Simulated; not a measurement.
# CeO2 (111): a search for reconstruction, part 2 of 4

The task, for CeO2: test whether the (111) surface reconstructs in a wider cell.

DFT PBE, scalar-relativistic, plane waves, PAW. Earlier steps stand in the parts before.

## 4. Upper atoms moved at random, then relaxed

The upper atoms of the relaxed slab are moved at random to break the symmetry.

File input.yaml:

```yaml
crystal:
  lattice:
    - [7.7274485295, 0.0, 0.0]
    - [-1.9318621324, 3.3460833665, 0.0]
    - [0.0, 0.0, 22.8867941295]
  atoms:
    - { symbol: O, position: [0.5, 0.0, 0.3276998936] }
    - { symbol: O, position: [0.0, 0.0, 0.3276998936] }
    - { symbol: Ce, position: [0.3333333333, 0.3333333333, 0.3621599148] }
    - { symbol: Ce, position: [0.8333333333, 0.3333333333, 0.3621599148] }
    - { symbol: O, position: [0.6666666667, 0.6666666667, 0.3966199361] }
    - { symbol: O, position: [0.1666666667, 0.6666666667, 0.3966199361] }
    - { symbol: O, position: [0.8321408458, 0.3357519503, 0.4658724486] }
    - { symbol: O, position: [0.3277195135, 0.3180552847, 0.4586981072] }
    - { symbol: Ce, position: [0.6660600854, 0.6770147855, 0.5008020661] }
    - { symbol: Ce, position: [0.172720502, 0.6786397518, 0.4999451796] }
    - { symbol: O, position: [0.0020358011, 0.0072831388, 0.5309382239] }
    - { symbol: O, position: [0.5089830163, 0.0249415574, 0.5338383585] }
    - { symbol: O, position: [0.1445388454, 0.8195656348, 0.6034360986] }
    - { symbol: O, position: [0.6965105188, 0.6241819456, 0.5912489412] }
    - { symbol: Ce, position: [0.0413731548, 0.1107238868, 0.6252901407] }
    - { symbol: Ce, position: [0.4433673614, -0.0178103759, 0.6427499152] }
    - { symbol: O, position: [0.3099720654, 0.3103945037, 0.6568872857] }
    - { symbol: O, position: [0.8178330903, 0.3711942596, 0.6771799076] }
basis:
  ecutwfc: 420
kpoints:
  mp_grid: { grid: [5, 9, 1] }
hamiltonian:
  xc: pbe
scf:
  occupations: { method: gaussian, width: 0.05 }
output:
  forces: true
  eigenvalues: true
  write_density: true
  write_potential: true
  elf: true
  volumetric_format: npy
relax:
  adjacent_minimum: "off"
  f_tol: 0.02
  max_steps: 90
  constraints: [{ sites: [0, 1, 2, 3, 4, 5] }]
efield:
  axis: 3
  dipole_correction: true
  ramp_width: 0.04
```

Started as:

```bash
$ dft run input.yaml --threads 8 --pin off --max-ram 14336MiB --backend cpu --events-out ev --progress --plain --runs-dir out
```

The program printed:

```text
Warning: RAYON_NUM_THREADS=8 ignored (pool sized by the plan → 8); use --threads N
band count auto-derived: 125 (N_el = 144.0; filled up to band 72; 90 by the electrons, moments and atoms)
Engine: dft, x86_64-unknown-linux-gnu
Pseudopotentials: kind: paw
Pseudopotential: O, paw, valence charge 6, recommended cutoff 420 eV (normal), O.paw
Pseudopotential: Ce, paw, valence charge 12, recommended cutoff 420 eV (normal), Ce.paw
Functional definition: PBE
  parameter kappa = 0.804
  parameter beta = 0.06672455060314922
  exchange = pbe_x(kappa = kappa, mu = beta*pi^2/3)
  correlation = pbe_c(beta = beta)
Crystal: 18 atoms, lattice volume = 591.777 Å³
Basis set: ecut = 420 eV, 11579 PW (Γ), exchange–correlation on 108×54×320 points (8 copies of the dense FFT grid, shifted against one another)
Bands: 125, of which v1, the nominal top of the filled ones, is band 72 counted from 1 (71 counted from 0)
Symmetry: 1 space group operations
Space group: P1 (ITA 1), of the structure as read, at distance tolerance 8.4e-5 Å
k-points: 23 of 45 (time reversal used)
Non-local potential: O, projectors of the file, l = 0: 2, l = 1: 2, l = 2: 1
Non-local potential: Ce, projectors of the file, l = 0: 3, l = 1: 2, l = 2: 2, l = 3: 3
PAW form: soft (Blöchl's): semilocal exchange-correlation on the pseudo side does not see the compensation charge
PAW one-centre angular grid: O, 110 points (default); XC on 64 Gauss nodes
PAW one-centre angular grid: Ce, 590 points (default); XC on 64 Gauss nodes
Initial density: superposition of atomic densities (neutral atoms: chi_scale 0, normalization atom), corrected by the library's trained network
Initial wavefunctions: pseudopotential atomic-orbital guess
Functional: x = pbe(κ = 0.804, μ = 0.2195149727645171), c = pbe(β = 0.06672455060314922)
SCF iter   1: F=—  HF=-46285.015234 eV  |F-HF|=—  |Δ(HF+E_count)|=         —  Δρ=1.39e-2  dr2=2.11e0  ethr=1.77e-3  p=0.084 e·Å  D=2.58e-2 V/Å  ΔV_dip=-0.59 eV  dr2_dipole=1.09e-1  V_vac-E_F(+/−)=4.25/4.84 eV  ⟨swp⟩=6.0  Hψ=12586  notcnv=0  defer=120
efield: sawtooth ramp at fractional position 0.9824 (placed from the atoms, in the widest stretch of the axis that holds none; the zero of the levels goes with the place), width 0.0400; the density the first Hamiltonian is built on has a dipole p = 0.084 e·Å; the dipole correction subtracts the counter field D = 2.58e-2 V/Å, which shifts the + side's vacuum level by -0.59 eV against the − side's; the planar-averaged density in the ramp window peaks in size at 1.0e-5 e/Å³
preconditioner: auto → Resta (q_TF=auto, 2.156 Å⁻¹)  ε∞=3.5  [insulator: Δε(μ)=0.808 eV  Ē_g=11.064 eV  σ=0.050 eV  W_gap=1.00  n_scr=108 (ndim 8)  ℏωp=17.5 eV  f_vac=0.553  D(μ)=0.00/eV (n_scr^D=0)  ε∞_Penn≈3.5  vacuum switching on, ρ_ref=8.9e-3 e/Å³]
SCF iter   2: F=—  HF=-46293.684125 eV  |F-HF|=—  |Δ(HF+E_count)|=    8.67e0  Δρ=3.72e-1  dr2=1.65e3  ethr=1.47e-3  p=0.206 e·Å  D=6.29e-2 V/Å  ΔV_dip=-1.44 eV  dr2_dipole=2.15e2  V_vac-E_F(+/−)=5.18/6.62 eV  ⟨swp⟩=3.0  Hψ=5233  notcnv=0  defer=1086  recentre
preconditioner: auto → LDOS  [metal: Δε(μ)=0.003 eV  Ē_g=10.998 eV  σ=0.050 eV  W_gap=0.04  n_scr=108 (ndim 8)  ℏωp=17.5 eV  f_vac=0.553  D(μ)=34.62/eV (n_scr^D=312)  β→1.0]
SCF iter   3: F=—  HF=-46285.010199 eV  |F-HF|=—  |Δ(HF+E_count)|=    8.67e0  Δρ=1.35e-2  dr2=1.99e0  ethr=1.47e-3  p=0.085 e·Å  D=2.60e-2 V/Å  ΔV_dip=-0.60 eV  dr2_dipole=1.05e-1  V_vac-E_F(+/−)=4.26/4.86 eV  ⟨swp⟩=4.0  Hψ=5837  notcnv=0  defer=705
SCF iter   4: F=—  HF=-46284.974162 eV  |F-HF|=—  |Δ(HF+E_count)|=   3.60e-2  Δρ=1.16e-2  dr2=1.50e0  ethr=1.38e-3  p=0.088 e·Å  D=2.70e-2 V/Å  ΔV_dip=-0.62 eV  dr2_dipole=9.94e-2  V_vac-E_F(+/−)=4.29/4.91 eV  ⟨swp⟩=2.0  Hψ=3362  notcnv=0  defer=725
SCF iter   5: F=—  HF=-46284.913070 eV  |F-HF|=—  |Δ(HF+E_count)|=   6.11e-2  Δρ=7.83e-3  dr2=6.98e-1  ethr=1.04e-3  p=0.111 e·Å  D=3.39e-2 V/Å  ΔV_dip=-0.78 eV  dr2_dipole=6.16e-2  V_vac-E_F(+/−)=4.41/5.18 eV  ⟨swp⟩=3.7  Hψ=3000  notcnv=0  defer=821
SCF iter   6: F=—  HF=-46284.895141 eV  |F-HF|=—  |Δ(HF+E_count)|=   1.79e-2  Δρ=3.72e-3  dr2=1.86e-1  ethr=4.85e-4  p=0.108 e·Å  D=3.30e-2 V/Å  ΔV_dip=-0.76 eV  dr2_dipole=6.18e-2  V_vac-E_F(+/−)=4.56/5.32 eV  ⟨swp⟩=3.8  Hψ=2612  notcnv=0  defer=930
SCF iter   7: F=—  HF=-46284.882513 eV  |F-HF|=—  |Δ(HF+E_count)|=   1.26e-2  Δρ=2.99e-3  dr2=1.33e-1  ethr=1.29e-4  p=0.130 e·Å  D=3.96e-2 V/Å  ΔV_dip=-0.91 eV  dr2_dipole=3.18e-2  V_vac-E_F(+/−)=4.56/5.46 eV  ⟨swp⟩=3.2  Hψ=3538  notcnv=0  defer=986
SCF iter   8: F=—  HF=-46284.896812 eV  |F-HF|=—  |Δ(HF+E_count)|=   1.43e-2  Δρ=6.01e-3  dr2=3.96e-1  ethr=9.25e-5  p=0.128 e·Å  D=3.92e-2 V/Å  ΔV_dip=-0.90 eV  dr2_dipole=3.55e-2  V_vac-E_F(+/−)=4.51/5.41 eV  ⟨swp⟩=2.5  Hψ=3743  notcnv=0  defer=970  recentre
SCF iter   9: F=—  HF=-46284.886917 eV  |F-HF|=—  |Δ(HF+E_count)|=   9.89e-3  Δρ=4.15e-3  dr2=2.15e-1  ethr=9.25e-5  p=0.128 e·Å  D=3.93e-2 V/Å  ΔV_dip=-0.90 eV  dr2_dipole=3.39e-2  V_vac-E_F(+/−)=4.54/5.43 eV  ⟨swp⟩=2.5  Hψ=2577  notcnv=0  defer=970
SCF iter  10: F=—  HF=-46284.875323 eV  |F-HF|=—  |Δ(HF+E_count)|=   1.16e-2  Δρ=2.00e-3  dr2=6.16e-2  ethr=9.25e-5  p=0.148 e·Å  D=4.54e-2 V/Å  ΔV_dip=-1.04 eV  dr2_dipole=1.32e-2  V_vac-E_F(+/−)=4.62/5.65 eV  ⟨swp⟩=2.8  Hψ=2462  notcnv=0  defer=970
SCF iter  11: F=—  HF=-46284.872870 eV  |F-HF|=—  |Δ(HF+E_count)|=   2.45e-3  Δρ=2.75e-3  dr2=7.56e-2  ethr=4.28e-5  p=0.163 e·Å  D=4.97e-2 V/Å  ΔV_dip=-1.14 eV  dr2_dipole=4.16e-3  V_vac-E_F(+/−)=4.58/5.71 eV  ⟨swp⟩=2.7  Hψ=2856  notcnv=0  defer=972
SCF iter  12: F=—  HF=-46284.869814 eV  |F-HF|=—  |Δ(HF+E_count)|=   3.06e-3  Δρ=1.53e-3  dr2=2.19e-2  ethr=4.28e-5  p=0.169 e·Å  D=5.18e-2 V/Å  ΔV_dip=-1.19 eV  dr2_dipole=1.24e-3  V_vac-E_F(+/−)=4.59/5.78 eV  ⟨swp⟩=2.2  Hψ=3328  notcnv=0  defer=1029
SCF iter  13: F=—  HF=-46284.868684 eV  |F-HF|=—  |Δ(HF+E_count)|=   1.13e-3  Δρ=8.07e-4  dr2=6.38e-3  ethr=1.52e-5  p=0.175 e·Å  D=5.35e-2 V/Å  ΔV_dip=-1.22 eV  dr2_dipole=2.29e-4  V_vac-E_F(+/−)=4.60/5.82 eV  ⟨swp⟩=2.3  Hψ=2374  notcnv=0  defer=1029
SCF iter  14: F=—  HF=-46284.868442 eV  |F-HF|=—  |Δ(HF+E_count)|=   2.42e-4  Δρ=3.12e-4  dr2=5.66e-4  ethr=4.43e-6  p=0.177 e·Å  D=5.41e-2 V/Å  ΔV_dip=-1.24 eV  dr2_dipole=7.36e-5  V_vac-E_F(+/−)=4.59/5.83 eV  ⟨swp⟩=1.3  Hψ=2763  notcnv=0  defer=1054
SCF iter  15: F=—  HF=-46284.868413 eV  |F-HF|=—  |Δ(HF+E_count)|=   2.95e-5  Δρ=1.98e-4  dr2=1.94e-4  ethr=3.93e-7  p=0.178 e·Å  D=5.45e-2 V/Å  ΔV_dip=-1.25 eV  dr2_dipole=2.27e-5  V_vac-E_F(+/−)=4.59/5.84 eV  ⟨swp⟩=2.7  Hψ=3547  notcnv=0  defer=1072
SCF iter  16: F=—  HF=-46284.868441 eV  |F-HF|=—  |Δ(HF+E_count)|=   2.81e-5  Δρ=7.16e-5  dr2=2.65e-5  ethr=1.35e-7  p=0.179 e·Å  D=5.49e-2 V/Å  ΔV_dip=-1.26 eV  dr2_dipole=1.91e-6  V_vac-E_F(+/−)=4.59/5.85 eV  ⟨swp⟩=2.0  Hψ=2753  notcnv=0  defer=1072
SCF iter  17: F=-46284.868452 eV  HF=-46284.868450 eV  |F-HF|=2.12e-6  |Δ(HF+E_count)|=   8.95e-6  Δρ=3.21e-5  dr2=4.25e-6  ethr=6.94e-9  p=0.180 e·Å  D=5.50e-2 V/Å  ΔV_dip=-1.26 eV  dr2_dipole=7.62e-8  V_vac-E_F(+/−)=4.59/5.85 eV  ⟨swp⟩=22.5  Hψ=30225  notcnv=0
SCF 1 converged in 17 iterations: F = -46284.868452 eV  dr2 = 4.25e-6
relax step   1: F+E_penalty+E_count = -46284.86845225 eV  Δ(F+E_penalty+E_count) = +0.000e0 eV  max|allowed force component| = 1.486e1 eV/Å  Δτ_max = 0.0000 Å  (17 SCF iters, dr2 threshold 1.00e-5 eV, accepted)
[... from here on, the SCF cycles and remarks between the steps are left out ...]
relax step   2: F+E_penalty+E_count = -46289.79449974 eV  Δ(F+E_penalty+E_count) = -4.926e0 eV  max|allowed force component| = 5.959e0 eV/Å  Δτ_max = 0.1949 Å  (10 SCF iters, dr2 threshold 1.00e-4 eV, accepted)
relax step   3: F+E_penalty+E_count = -46292.11009722 eV  Δ(F+E_penalty+E_count) = -2.316e0 eV  max|allowed force component| = 1.717e0 eV/Å  Δτ_max = 0.1946 Å  (10 SCF iters, dr2 threshold 1.00e-4 eV, accepted)
relax step   4: F+E_penalty+E_count = -46292.60933474 eV  Δ(F+E_penalty+E_count) = -4.992e-1 eV  max|allowed force component| = 7.192e-1 eV/Å  Δτ_max = 0.2000 Å  (9 SCF iters, dr2 threshold 1.00e-4 eV, accepted)
relax step   5: F+E_penalty+E_count = -46292.77563557 eV  Δ(F+E_penalty+E_count) = -1.663e-1 eV  max|allowed force component| = 8.149e-2 eV/Å  Δτ_max = 0.1893 Å  (9 SCF iters, dr2 threshold 4.30e-5 eV, accepted)
relax step   6: F+E_penalty+E_count = -46292.77656932 eV  Δ(F+E_penalty+E_count) = -9.338e-4 eV  max|allowed force component| = 7.784e-2 eV/Å  Δτ_max = 0.0188 Å  (10 SCF iters, dr2 threshold 4.15e-7 eV, accepted)
relax step   7: F+E_penalty+E_count = -46292.77703467 eV  Δ(F+E_penalty+E_count) = -4.654e-4 eV  max|allowed force component| = 9.975e-3 eV/Å  Δτ_max = 0.0046 Å  (9 SCF iters, accepted)
WARN: The output density's exchange-correlation potential varies sharply where the density is thin. Do not read a vacuum level from v_tot or v_xc, or from such a field of the output density. On a cell that repeats whose density bears no net charge and no dipole along the vacuum's axis use v_es (v_loc + v_h of the components); under efield.dipole_correction with no amplitude use v_es + v_field, which holds any external_charges[].barrier, or the levels of the report's work_function block, which leave it out; under a non-zero efield.amplitude the vacuum is tilted and has no level; on a cell that repeats and bears such a dipole with no correction it is tilted too, and efield.dipole_correction with no amplitude gives each side of its ramp a level where efield: is served; in a cell that repeats whose density bears a net charge (total_charge, or a fill off its count) it is curved and has none; of a slab under crystal.periodic whose density bears no net charge use v_es, which has a level on each side, short of where the two are joined; of another it falls or rises all the way out and has none; of a slab beside external_charges read slab_vacuum_level instead, which it has where they leave it neutral. The grid or the basis barely resolves most such structure, and the values can differ between equally converged runs; as a rule a tighter scf.convergence.dr2_threshold does not remove it. Where the density itself ripples (under the LDA too) a higher basis.ecutwfc lessens it. The files hold the spikes' plane waves up to the density's cutoff. Files: v_tot_of_output_density and the like, and their columns of v_z.tsv (output.write_potential); v_xc_of_output_density and the like, and their columns of v_comp_z.tsv (output.write_potential_components). Measured: with its Gaussian average of σ = 0.25 Å subtracted twice, the exchange-correlation potential is over 0.1 eV at 99 of the grid points where the equally averaged density (valence and model cores) is under 1e-3 e/Å³, and 0.416 eV at the most among them, at an averaged density of 4.4e-7 e/Å³. The input density's (outcome.potential() and, of a run that writes arrays, v_tot and v_xc) is over 0.1 eV, so measured, at 3 points of its own thin density, 0.125 eV at the most. See output.write_potential in the manual, Limitations
SCF converged after 9 iterations
Free energy (F): -46292.777035 eV
Harris-Foulkes:  -46292.777035 eV  (|F-HF|=2.24e-8)
Internal energy: -46292.777035 eV  (E = F + TS)
E sigma→0 (E₀):  -46292.777035 eV
Fermi energy:    1.657549 eV
Dipole field:    D = 0.006044 V/Å  (p = 0.019765 e·Å, saw-weighted, corrected)
Work function:   Φ+ = 5.3641 eV   Φ− = 5.5025 eV
Levels:          The Fermi level and band energies are counted from a zero that moves with the ramp; work functions are not
--- Per-component energies (eV) ---
  E_band       = -1305.768515
  E_kinetic    = 4404.462435
  E_local      = -105099.180086  (includes V_loc(G=0)·N_el)
  E_nonlocal   = 201.591984
  E_hartree    = 51014.425377
  E_xc         = -2267.253991
  E_vxc        = -2669.523723  (∫ρ·V_xc dr)
  E_paw        = -34718.364850  (= ΣΔE_a)
  E_vpaw       = -172.087404  (= ΣTr[D̂ρ^β])
  E_aug_tail   = 0.028880  (compensation charges beyond the density's cutoff)
  E_efield     = 0.000060  (sawtooth field / dipole correction)
  E_vefield    = 0.072750  (∫n·V_field dr)
  E_ewald      = 40171.513157
  E_smearing   = -0.000000  (= −TS)
  E_closure    = -0.000000  (closes the sum)
  Σ components = -46292.777035   (vs F -46292.777035, Δ=0.00e0)
--- Forces (eV/Å), atoms counted from 1 ---
  atom   1  O     -0.00001256     0.00000882     0.14911571
  atom   2  O     -0.00002433     0.00000194     0.14907890
  atom   3  Ce    -0.00052643     0.00000535    -0.17400031
  atom   4  Ce     0.00003743     0.00040329    -0.17394885
  atom   5  O     -0.00080584     0.00046167     0.02350718
  atom   6  O     -0.00039406     0.00050832     0.02338113
  atom   7  O     -0.00038904    -0.00038880    -0.00349826
  atom   8  O      0.00029757     0.00048310    -0.00362771
  atom   9  Ce     0.00103019     0.00003545     0.00918497
  atom  10  Ce     0.00000181    -0.00066443     0.00812778
  atom  11  O      0.00021926     0.00000378     0.00179232
  atom  12  O     -0.00019997    -0.00008345     0.00120339
  atom  13  O      0.00011678     0.00003369    -0.00997453
  atom  14  O      0.00008775    -0.00039184    -0.00988241
  atom  15  Ce    -0.00006044     0.00031107    -0.00033999
  atom  16  Ce     0.00007928     0.00044507    -0.00029529
  atom  17  O     -0.00018798    -0.00095977     0.00473265
  atom  18  O      0.00063940    -0.00012398     0.00536938
  max |Σ_I F_I| component: 9.12e-5 eV/Å
--- Band table (eV; the first three rows and the last of 23) ---
  k-point 0: bands = ["-31.8037", "-31.7391", "-31.6611", "-31.6376", "-31.6170", "-31.5852", "-17.8085", "-17.4966", "-17.4675", "-17.3429", "-16.6281", "-16.1304", "-15.6525", "-15.3203", "-15.3022", "-14.9935", "-14.8443", "-14.7567", "-14.5433", "-14.4998", "-14.3928", "-14.2893", "-14.2363", "-14.2362", "-14.1265", "-14.1264", "-14.0609", "-14.0609", "-13.7224", "-13.5774", "-13.5490", "-12.6785", "-11.8916", "-11.7582", "-11.5392", "-11.1535", "-2.8632", "-2.8631", "-2.7999", "-2.6088", "-2.3413", "-2.3413", "-2.1159", "-2.1157", "-1.9836", "-1.9460", "-1.9248", "-1.4220", "-1.2253", "-0.9711", "-0.8589", "-0.4497", "-0.4407", "-0.2750", "-0.1947", "-0.1750", "-0.1318", "-0.1210", "-0.1209", "-0.1040", "-0.0997", "-0.0048", "0.0761", "0.1269", "0.2430", "0.2751", "0.3068", "0.3068", "0.3489", "0.3489", "0.5041", "0.6353", "2.5754", "2.5993", "2.6297", "2.6846", "2.6958", "2.6965", "2.7174", "2.7174", "2.7421", "2.7504", "2.7504", "2.7600", "2.7651", "2.7774", "2.7802", "2.8028", "2.8218", "2.8417", "2.8418", "2.8504", "2.8689", "2.9648", "2.9776", "3.0047", "3.0731", "3.1108", "3.1557", "3.1705", "3.2339", "3.2742", "3.3257", "3.3257", "3.3400", "3.3485", "3.4142", "3.4142", "3.4577", "3.4711", "3.4953", "3.4953", "3.5080", "3.6766", "6.0499", "6.2196", "6.4923", "6.7159", "6.8062", "6.8069", "6.9039", "7.1088", "7.1089", "7.2880", "7.3323"]
[... 3 lines left out ...]
--- Relaxed structure (7 steps of the walk, 7 accepted, 0 SCFs on fresh bases) ---
  F+E_penalty+E_count = -46292.77703467 eV   max|allowed force component| = 9.975e-3 eV/Å
  atoms:
    - { symbol: O, position: [0.5, 0.0, 0.32769989360000007] }
    - { symbol: O, position: [0.0, 0.0, 0.32769989360000007] }
    - { symbol: Ce, position: [0.33333333330000003, 0.3333333333000001, 0.3621599148000001] }
    - { symbol: Ce, position: [0.8333333333, 0.3333333333000001, 0.3621599148000001] }
    - { symbol: O, position: [0.6666666667000001, 0.6666666667000002, 0.3966199361000001] }
    - { symbol: O, position: [0.16666666670000002, 0.6666666667000002, 0.3966199361000001] }
    - { symbol: O, position: [0.8333280531792929, 0.33339550288654685, 0.46392457143136295] }
    - { symbol: O, position: [0.3333131550464747, 0.33336286416170574, 0.4639259197834062] }
    - { symbol: Ce, position: [0.6666399535500745, 0.6667360027980656, 0.4988644427698551] }
    - { symbol: Ce, position: [0.166649337364912, 0.6667488500723046, 0.49886849119677795] }
    - { symbol: O, position: [-2.0257445783405787e-5, 8.59940518969563e-5, 0.533875424761418] }
    - { symbol: O, position: [0.4999787366517629, 7.453136316938501e-5, 0.5338769563087417] }
    - { symbol: O, position: [0.16663018733327006, 0.6667698606155942, 0.6010293500582436] }
    - { symbol: O, position: [0.6666546368781238, 0.6667950600867018, 0.6010235592756392] }
    - { symbol: Ce, position: [-3.497035496996625e-5, 8.938824391563279e-5, 0.6356177403687667] }
    - { symbol: Ce, position: [0.49997475638874456, 8.834684554866567e-5, 0.635621263039753] }
    - { symbol: O, position: [0.3333321037553527, 0.33352433843816204, 0.6690829467063385] }
    - { symbol: O, position: [0.833289224143819, 0.3334544506422247, 0.6690804173307463] }
```

It took 4.8 min on 8 threads of AMD EPYC 7R43 (Zen 3), shared host; peak memory 3.8 GiB.

The steps of the relaxation:

```csv
step,energy from step 1 (eV/cell),largest force component (eV/Å)
1,0.0000,14.8584
2,-4.9260,5.9589
3,-7.2416,1.7174
4,-7.7409,0.7192
5,-7.9072,0.0815
6,-7.9081,0.0778
7,-7.9086,0.0100
```

Step 1 is the start.

This gives gap on the mesh 1.84 eV; ionisation potential 6.28 eV (top face), 6.42 eV (bottom face); electron affinity 4.45 eV (top face), 4.58 eV (bottom face); dipole along +c 0.020 e·Å per cell.

Plane-averaged electrostatic potential energy of an electron across the slab, counted from the valence-band top:

(z (Å), V (eV)): (1.72, 6.42), (2.00, 6.42), (2.57, 6.42), (2.86, 6.42), (3.43, 6.42), (3.72, 6.42), (4.01, 6.42), (4.58, 6.42), (4.86, 6.41), (5.15, 6.41), (5.72, 6.35), (6.01, 6.24), (6.58, 5.41), (6.87, 3.73), (7.15, -0.42), (7.72, -8.97), (8.01, -10.49), (8.58, -10.46), (8.87, -8.94), (9.15, -5.24), (9.73, 3.21), (10.01, 2.83), (10.59, -5.88), (10.87, -9.29), (11.16, -10.60), (11.73, -10.51), (12.02, -8.83), (12.30, -5.04), (12.87, 3.27), (13.16, 2.74), (13.73, -6.04), (14.02, -9.33), (14.30, -10.49), (14.88, -10.61), (15.16, -8.63), (15.73, 0.51), (16.02, 4.25), (16.31, 5.46), (16.88, 6.14), (17.17, 6.22), (17.74, 6.27), (18.02, 6.28), (18.31, 6.28), (18.88, 6.28), (19.17, 6.28), (19.45, 6.28), (20.03, 6.28), (20.31, 6.28), (20.88, 6.28), (21.17, 6.28)

Density in a lattice plane of the grid's cell (edges 7.73 and 22.89 Å, at 0.000 of the third edge), which holds O and Ce.

Ten even steps from ' ' (-0.17 e/Å³) to '@' (4.90 e/Å³):
```
                
                
                
                
                
                
  ..  ..  ..  ..
--      --      
@@      @@      
::  ..  ::  ..  
                
                
**  ..  ++  ..  
--      --      
                
                
                
                
                
                
```
Columns run along the first of these edges and rows up along the second, over one cell in 8 and 20 even steps from the bottom left corner. Atoms in the plane (fractional): O at (0.50, 0.33), O at (0.00, 0.33), O at (1.00, 0.53), O at (0.50, 0.53), Ce at (1.00, 0.64), Ce at (0.50, 0.64).

ELF in the same plane.

Ten even steps from ' ' (0.00) to '@' (0.84):
```
                
                
                
                
                
::  ++  ::  ++  
==##..##++##..##
@@::==::@@::==::
%%++  ++%%++  ++
@@..==..@@..==..
    ..      ..  
    ::      ::  
@@::==--@@--==::
@@**  **@@**  **
::..  ..::..  ..
                
                
                
                
                
```
Columns run along the first of these edges and rows up along the second, over one cell in 8 and 20 even steps from the bottom left corner. Atoms in the plane (fractional): O at (0.50, 0.33), O at (0.00, 0.33), O at (1.00, 0.53), O at (0.50, 0.53), Ce at (1.00, 0.64), Ce at (0.50, 0.64).

Both are smooth fields of the valence electrons: close to the nuclei they are not physical.

Outside the cores ELF peaks at 0.84 in the shell around O, 0.6 Å from O.

(Part 2 of 4 ends here.)
